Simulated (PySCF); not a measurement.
# C5H7BCl2: runs on many settings, part 2 of 2

PySCF 2.14.0. Atoms count from 0.

## (4) Spin-spin couplings: BLYP/def2-SVPD

Job settings and geometry (Å):

```
{"job": {"kind": "j", "xc": "BLYP", "basis": "def2-SVPD", "scf": {"damp": 0.2, "aux": "def2-universal-jkfit"}}, "charge": 0, "multiplicity": 1}
Cl     2.274040    -1.987768     0.097039
B      2.126036    -0.310762    -0.246420
Cl     3.563830     0.606246    -0.475149
C      0.703463     0.376164    -0.304123
C      0.012193     0.483219     1.099197
C     -1.128961    -0.383797     0.596254
C     -1.751963     0.256941    -0.603053
C     -0.472923    -0.503702    -0.753504
H      0.733053     1.336252    -0.826311
H      0.587325     0.016140     1.895317
H     -0.259926     1.494127     1.399097
H     -1.629757    -1.131286     1.187472
H     -2.640276    -0.215585    -0.994500
H     -1.748888     1.333143    -0.696507
H     -0.371660    -1.361342    -1.396720
```

Level: BLYP/def2-SVPD indirect spin-spin coupling, non-relativistic, gas phase.

Standard output:

```text
damping 0.20 in the first 6 cycles
final grid: 128344 points
cycle   1  E = -1139.3768862323  dE =  9.574e-01  |g| = 5.239e-01  |ddm| = 7.910e+00
cycle   2  E = -1139.3575579696  dE =  1.933e-02  |g| = 6.130e-01  |ddm| = 1.752e+00
cycle   3  E = -1139.3147040377  dE =  4.285e-02  |g| = 7.362e-01  |ddm| = 2.088e+00
cycle   4  E = -1139.1726330997  dE =  1.421e-01  |g| = 1.031e+00  |ddm| = 2.818e+00
cycle   5  E = -1139.0346065832  dE =  1.380e-01  |g| = 1.267e+00  |ddm| = 3.777e+00
cycle   6  E = -1135.9194065412  dE =  3.115e+00  |g| = 3.295e+00  |ddm| = 8.325e+00
cycle   7  E = -1069.7116585317  dE =  6.621e+01  |g| = 1.162e+01  |ddm| = 3.111e+01
cycle   8  E = -1138.5579881130  dE = -6.885e+01  |g| = 1.822e+00  |ddm| = 2.885e+01
cycle   9  E = -1138.8799800569  dE = -3.220e-01  |g| = 1.389e+00  |ddm| = 5.766e+00
cycle  10  E = -1139.4200361290  dE = -5.401e-01  |g| = 3.334e-01  |ddm| = 2.315e+00
cycle  11  E = -1139.4410108150  dE = -2.097e-02  |g| = 2.392e-01  |ddm| = 1.118e+00
cycle  12  E = -1139.4560726643  dE = -1.506e-02  |g| = 7.485e-02  |ddm| = 5.222e-01
cycle  13  E = -1139.4573410315  dE = -1.268e-03  |g| = 2.135e-02  |ddm| = 1.616e-01
cycle  14  E = -1139.4574519315  dE = -1.109e-04  |g| = 5.723e-03  |ddm| = 5.527e-02
cycle  15  E = -1139.4574596324  dE = -7.701e-06  |g| = 2.450e-03  |ddm| = 1.599e-02
cycle  16  E = -1139.4574611905  dE = -1.558e-06  |g| = 3.923e-04  |ddm| = 4.882e-03
cycle  17  E = -1139.4574612228  dE = -3.231e-08  |g| = 1.868e-04  |ddm| = 1.098e-03
cycle  18  E = -1139.4574612306  dE = -7.850e-09  |g| = 7.832e-05  |ddm| = 4.453e-04
cycle  19  E = -1139.4574612322  dE = -1.601e-09  |g| = 1.717e-05  |ddm| = 1.764e-04
cycle  20  E = -1139.4574612322  dE = -2.865e-11  |g| = 1.455e-05  |ddm| = 6.106e-05
converged SCF energy = -1139.4574612322

Indirect spin-spin couplings (Hz)
  i      j    bonds     total        FC       PSO       DSO        SD
  1 B    3 C    1    142.328   143.282    -1.599     0.410     0.234
  1 B    4 C    2     -3.780    -3.620    -0.204     0.111    -0.067
  1 B    5 C    3      1.319     1.309     0.016     0.005    -0.011
  1 B    6 C    3      7.314     7.324     0.011    -0.051     0.029
  1 B    7 C    2     -2.656    -2.615    -0.119     0.112    -0.034
  1 B    8 H    2     -4.585    -4.620    -0.261     0.236     0.060
  1 B    9 H    3      6.610     6.162    -0.199     0.589     0.059
  1 B   10 H    3      3.003     2.961     0.210    -0.136    -0.032
  1 B   12 H    4      1.189     1.208     0.270    -0.292     0.004
  1 B   14 H    3      3.750     3.583    -0.134     0.294     0.006
  3 C    4 C    1     50.224    48.770     1.182     0.272         -
  3 C    5 C    2    -10.532   -10.520    -0.085     0.073         -
  3 C    6 C    2     -1.415    -1.322    -0.117     0.024         -
  3 C    7 C    1     70.551    69.799     0.454     0.298         -
  3 C    8 H    1    174.917   173.092     0.610     1.215         -
  3 C    9 H    2     -3.308    -3.674     0.338     0.028         -
  3 C   10 H    2     -3.777    -4.044     0.297    -0.030         -
  3 C   11 H    3      4.929     5.086     0.272    -0.429         -
  3 C   12 H    3      5.795     5.916     0.308    -0.429         -
  3 C   13 H    3      6.963     6.874    -0.093     0.182         -
  3 C   14 H    2      2.950     2.771     0.307    -0.128         -
  4 C    5 C    1     78.799    78.218     0.321     0.260         -
  4 C    6 C    2     -1.818    -1.704    -0.123     0.008         -
  4 C    7 C    2    -14.464   -14.483    -0.049     0.068         -
  4 C    8 H    2     -6.320    -6.614     0.296    -0.001         -
  4 C    9 H    1    178.975   177.481     0.488     1.006         -
  4 C   10 H    1    181.349   179.962     0.421     0.966         -
  4 C   11 H    2      2.251     2.216     0.293    -0.259         -
  4 C   12 H    3      7.630     7.778     0.332    -0.480         -
  4 C   13 H    3      8.081     8.030    -0.074     0.125         -
  4 C   14 H    3      4.451     4.617     0.289    -0.454         -
  5 C    6 C    1     40.426    40.992    -0.797     0.230         -
  5 C    7 C    1     24.785    24.661    -0.136     0.260         -
  5 C    8 H    3      3.970     4.032     0.235    -0.297         -
  5 C    9 H    2     -5.843    -6.056     0.232    -0.019         -
  5 C   10 H    2     -4.557    -4.782     0.325    -0.100         -
  5 C   11 H    1    229.363   228.064     0.199     1.101         -
  5 C   12 H    2     -0.537    -0.516     0.190    -0.210         -
  5 C   13 H    2     -4.164    -4.244     0.326    -0.246         -
  5 C   14 H    2     -2.718    -2.768     0.377    -0.328         -
  6 C    7 C    1     40.018    40.627    -0.845     0.236         -
  6 C    8 H    3      5.385     5.290    -0.015     0.110         -
  6 C    9 H    3      7.398     7.546     0.337    -0.484         -
  6 C   10 H    3      5.168     5.121     0.034     0.013         -
  6 C   11 H    2     -0.194    -0.122     0.264    -0.336         -
  6 C   12 H    1    199.401   197.767     0.742     0.892         -
  6 C   13 H    1    209.703   208.155     0.584     0.964         -
  6 C   14 H    2      0.002     0.055     0.251    -0.304         -
  7 C    8 H    2     -4.540    -4.857     0.278     0.039         -
  7 C    9 H    3      1.227     1.330     0.155    -0.257         -
  7 C   10 H    3      4.666     4.737     0.284    -0.355         -
  7 C   11 H    2     -2.706    -2.741     0.378    -0.343         -
  7 C   12 H    2     -0.093    -0.085     0.182    -0.190         -
  7 C   13 H    2     -4.232    -4.324     0.318    -0.226         -
  7 C   14 H    1    231.366   230.111     0.072     1.183         -
  8 H    9 H    3      3.210     3.620     1.470    -1.880         -
  8 H   10 H    3      5.483     5.097    -0.224     0.610         -
  8 H   13 H    4      0.524    -0.094    -1.180     1.798         -
  8 H   14 H    3      0.179     0.476     1.194    -1.491         -
  9 H   10 H    2    -10.329   -10.090     1.761    -1.999         -
  9 H   11 H    3      4.358     4.254     0.258    -0.154         -
  9 H   12 H    4      0.284     0.751     1.411    -1.877         -
  9 H   13 H    4     -0.565    -0.143     1.230    -1.653         -
  9 H   14 H    4     -0.534    -0.176     1.062    -1.420         -
 10 H   11 H    3     -0.040     0.404     1.275    -1.719         -
 10 H   12 H    4     -0.217     0.169     1.128    -1.514         -
 10 H   13 H    4      0.466     0.015    -0.900     1.351         -
 10 H   14 H    4      0.675     1.273     1.665    -2.262         -
 11 H   12 H    3      4.690     4.710     0.394    -0.414         -
 11 H   13 H    3      0.019     0.683     1.802    -2.465         -
 11 H   14 H    3      3.923     4.127     0.777    -0.981         -
 12 H   13 H    2     -6.403    -5.879     2.248    -2.772         -
 12 H   14 H    3      4.631     4.594     0.343    -0.306         -
 13 H   14 H    3      0.061     0.675     1.757    -2.371         -
```

Run time: 65 s. Hardware: 1 thread of Arm Neoverse V1, shared host; peak memory 0.74 GiB.

The basis is not made for couplings: without tight functions at the nuclei these values are rough.

Couplings of 1 Hz or more over one to four bonds, nine at most for each number (isotopes 11B, 13C, 1H):

| pair | bonds | J (Hz) | Fermi contact (Hz) | dihedral (°) |
| --- | --- | --- | --- | --- |
| C7–H14 | 1 | 231.4 | 230.1 | – |
| C5–H11 | 1 | 229.4 | 228.1 | – |
| C6–H13 | 1 | 209.7 | 208.2 | – |
| C6–H12 | 1 | 199.4 | 197.8 | – |
| C4–H10 | 1 | 181.3 | 180.0 | – |
| C4–H9 | 1 | 179.0 | 177.5 | – |
| C3–H8 | 1 | 174.9 | 173.1 | – |
| B1–C3 | 1 | 142.3 | 143.3 | – |
| C4–C5 | 1 | 78.8 | 78.2 | – |
| C4–C7 | 2 | -14.5 | -14.5 | – |
| C3–C5 | 2 | -10.5 | -10.5 | – |
| H9–H10 | 2 | -10.3 | -10.1 | – |
| H12–H13 | 2 | -6.4 | -5.9 | – |
| C4–H8 | 2 | -6.3 | -6.6 | – |
| C5–H9 | 2 | -5.8 | -6.1 | – |
| B1–H8 | 2 | -4.6 | -4.6 | – |
| C5–H10 | 2 | -4.6 | -4.8 | – |
| C7–H8 | 2 | -4.5 | -4.9 | – |
| C4–H13 | 3 | 8.1 | 8.0 | -30 |
| C4–H12 | 3 | 7.6 | 7.8 | -174 |
| C6–H9 | 3 | 7.4 | 7.5 | -173 |
| B1–C6 | 3 | 7.3 | 7.3 | 174 |
| C3–H13 | 3 | 7.0 | 6.9 | 29 |
| B1–H9 | 3 | 6.6 | 6.2 | -3 |
| C3–H12 | 3 | 5.8 | 5.9 | 173 |
| H8–H10 | 3 | 5.5 | 5.1 | -5 |
| C6–H8 | 3 | 5.4 | 5.3 | -55 |
| B1–H12 | 4 | 1.2 | 1.2 | – |

The spin-dipole term was solved for some atoms only; pairs without it lack that part.

The response was solved for the nuclei of B, C, H alone, so couplings that need other nuclei can be missing.

Quadrupole couplings from the field gradients of the same density:

| atom | isotope | eQq/h (MHz) | η |
| --- | --- | --- | --- |
| Cl2 | 35Cl | -33.3 | 0.77 |
| Cl0 | 35Cl | -32.9 | 0.74 |
| B1 | 11B | 3.068 | 0.81 |

Joined with the shifts from before (PBE0/pcSseg-1, scaled to CDCl3), the couplings predict the line list below for 500 MHz. Couplings to quadrupolar nuclei are left out.

1H NMR δ 1.99 (m, 1H), 1.90 (dd, J = 5.5, 3.2 Hz, 1H), 1.69 (dd, J = 10.3, 5.5 Hz, 1H), 1.62 (m, 1H), 1.60 (m, 1H), 0.93 (m, 1H), 0.42 (d, J = 6.4 Hz, 1H).

## (5) Shielding tensors: wB97X-D/pcSseg-0

Settings changed since step 4:

```diff
@@ -1,2 +1,2 @@
-{"job": {"kind": "j", "xc": "BLYP", "basis": "def2-SVPD", "scf": {"damp": 0.2, "aux": "def2-universal-jkfit"}}, "charge": 0, "multiplicity": 1}
+{"job": {"kind": "nmr", "xc": "wB97X-D", "basis": "pcSseg-0", "pop": true}, "charge": 0, "multiplicity": 1}
 Cl     2.274040    -1.987768     0.097039
```

Level: GIAO wB97X-D/pcSseg-0 NMR shielding, non-relativistic, gas phase.

Standard output:

```text
coarse grid: 14104 points
cycle   1  E = -1138.2639660965  dE =  1.623e+00  |g| = 3.832e-01  |ddm| = 4.121e+00
cycle   2  E = -1138.2953118710  dE = -3.135e-02  |g| = 2.929e-01  |ddm| = 1.249e+00
cycle   3  E = -1138.3193929545  dE = -2.408e-02  |g| = 2.876e-02  |ddm| = 5.473e-01
cycle   4  E = -1138.3196781619  dE = -2.852e-04  |g| = 1.401e-02  |ddm| = 7.609e-02
cycle   5  E = -1138.3197295623  dE = -5.140e-05  |g| = 2.351e-03  |ddm| = 2.250e-02
cycle   6  E = -1138.3197317690  dE = -2.207e-06  |g| = 5.600e-04  |ddm| = 7.329e-03
final grid: 128344 points
cycle   7  E = -1138.4035641805  dE = -7.700e-05  |g| = 5.534e-03  |ddm| = 4.696e-02
cycle   8  E = -1138.4035682416  dE = -4.061e-06  |g| = 3.965e-03  |ddm| = 1.147e-02
cycle   9  E = -1138.4035721278  dE = -3.886e-06  |g| = 3.807e-04  |ddm| = 6.292e-03
cycle  10  E = -1138.4035721742  dE = -4.645e-08  |g| = 1.716e-04  |ddm| = 1.062e-03
cycle  11  E = -1138.4035721822  dE = -7.993e-09  |g| = 3.278e-05  |ddm| = 3.331e-04
cycle  12  E = -1138.4035721826  dE = -3.388e-10  |g| = 6.249e-06  |ddm| = 6.716e-05
converged SCF energy = -1138.4035721826

GIAO shielding tensors (ppm)
atom      isotropic    diamagn.    paramagn.     s11        s22        s33       span
  0 Cl     724.521    1144.618    -420.097    431.893    744.929    996.741    564.847
  1 B       30.354     185.633    -155.280    -20.797     25.873     85.985    106.781
  2 Cl     694.193    1143.250    -449.057    400.763    723.438    958.379    557.616
  3 C      159.483     248.282     -88.799    140.186    162.826    175.438     35.251
  4 C      166.877     243.785     -76.908    155.071    164.991    180.568     25.497
  5 C      181.870     254.905     -73.035    147.190    172.157    226.261     79.071
  6 C      177.677     254.516     -76.839    154.322    163.899    214.812     60.490
  7 C      177.430     248.523     -71.093    142.204    168.673    221.414     79.210
  8 H       31.653      30.678       0.975     26.166     31.133     37.660     11.494
  9 H       31.496      30.353       1.143     27.246     31.010     36.232      8.986
 10 H       31.612      29.538       2.073     27.058     28.481     39.296     12.238
 11 H       31.872      31.903      -0.031     26.152     27.965     41.498     15.346
 12 H       32.329      32.981      -0.652     26.607     28.454     41.928     15.321
 13 H       32.546      30.886       1.660     26.336     31.199     40.104     13.768
 14 H       31.881      30.990       0.891     25.191     30.502     39.950     14.760
```

Run time: 12 s. Hardware: 1 thread of Arm Neoverse V1, shared host; peak memory 0.58 GiB.

In short: δ C3 37.4, C4 30.0, C7 19.4, C6 19.2, H9 1.89, H10 1.77 ppm.

## (6) J couplings: HCTH407/pcX-1

Settings changed since step 5:

```diff
@@ -1,2 +1,2 @@
-{"job": {"kind": "nmr", "xc": "wB97X-D", "basis": "pcSseg-0", "pop": true}, "charge": 0, "multiplicity": 1}
+{"job": {"kind": "j", "xc": "HCTH407", "basis": "pcX-1", "scf": {"conv": 1e-15, "max_cycle": 85}}, "charge": 0, "multiplicity": 1}
 Cl     2.274040    -1.987768     0.097039
```

Method: HCTH407/pcX-1.

Standard output:

```text
KeyError: 'Element h (Z=1) not found in basis pcX-1 version 1'
```

Wall time 0.02 s (1 thread of Arm Neoverse V1, shared host).

Diagnosis: The basis pcX-1 has no functions for an element of the molecule, so the input was refused before any integral. The remedy is to choose a basis that covers all elements.

## (7) Side by side: NMR shifts

Shifts (ppm) of some atoms, chosen among heavy atoms and hydrogens apart, with basis size and wall time:

| run | C3 | C4 | C7 | C6 | C5 | H12 | H13 | functions | time |
| --- | --- | --- | --- | --- | --- | --- | --- | --- | --- |
| PBE0/pcSseg-1 | 38.2 | 29.8 | 18.4 | 17.5 | 14.4 | 0.87 | 0.34 | 185 | 32 s |
| wB97X-D/pcSseg-0 | 37.4 | 30.0 | 19.4 | 19.2 | 15.0 | 1.06 | 0.84 | 94 | 12 s |

## (8) Summary of results

What follows sums up all 2 parts.

| quantity | value |
| --- | --- |
| 13C shifts against TMS (PBE0/pcSseg-1) | 38.2, 29.8, 18.4, 17.5, 14.4 ppm |
| 1H shifts against TMS (PBE0/pcSseg-1) | 1.99, 1.90, 1.68, 1.61, 1.58, 0.87, 0.34 ppm |
| 35Cl shifts against HCl (PBE0/pcSseg-1, means over atoms taken as alike) | 264 ppm |
| 11B shifts against BF3·OEt2 (PBE0/pcSseg-1) | 63.7 ppm |
| potential on the surface of density 0.002 e/bohr³, 1st and 99th percentile | -0.45 V and 1.10 V |
| lowest singlet (PBE0/def2-SVPD) | 5.30 eV (234 nm), f = 0.014 |
| brightest single state of those computed | state 5, 6.84 eV, f = 0.022 |
| lowest triplet | 5.02 eV |
| largest coupling of the table (BLYP/def2-SVPD) | 1J(C,H) C7–H14, 231.4 Hz |
| range of the shift of C6 | 17.5 to 19.2 ppm |
| property runs in this session | 5, of which 1 failed and 0 gave unsound results |

**Reading.** Single values in the summary come from the first sound run of each kind (PBE0/pcSseg-1; PBE0/def2-SVPD; BLYP/def2-SVPD), which need not be the best level. At PBE0/pcSseg-1: The largest span, 506 ppm, is at Cl0, Cl2, where the paramagnetic term is -461 ppm. By nearest atom (PBE0/pcSseg-1), the HOMO sits on C5, C7 about 27 % each; C3, C4, C6 about 6 % each and the LUMO on B1 56 %; Cl0, Cl2 about 13 % each. The lowest singlet, at 5.30 eV, is HOMO→LUMO 0.90 and is weak; of the 6 states computed, the strongest absorption comes from state 5 at 6.84 eV. The lowest triplet lies 0.28 eV below the lowest singlet (triplets in Tamm-Dancoff, singlets in full TDDFT). Of the pairs tabulated at BLYP/def2-SVPD, C7–H14 couples most strongly (231.4 Hz; Fermi contact 230.1 Hz). Couplings across rotatable bonds belong to this one conformer; where others are populated, the observed values are averages. Among the atoms with a shift in every run: Across the 2 runs the shift of C6 moves most, between 17.5 (PBE0/pcSseg-1) and 19.2 ppm (wB97X-D/pcSseg-0). Couplings from bases without tight functions are rough.
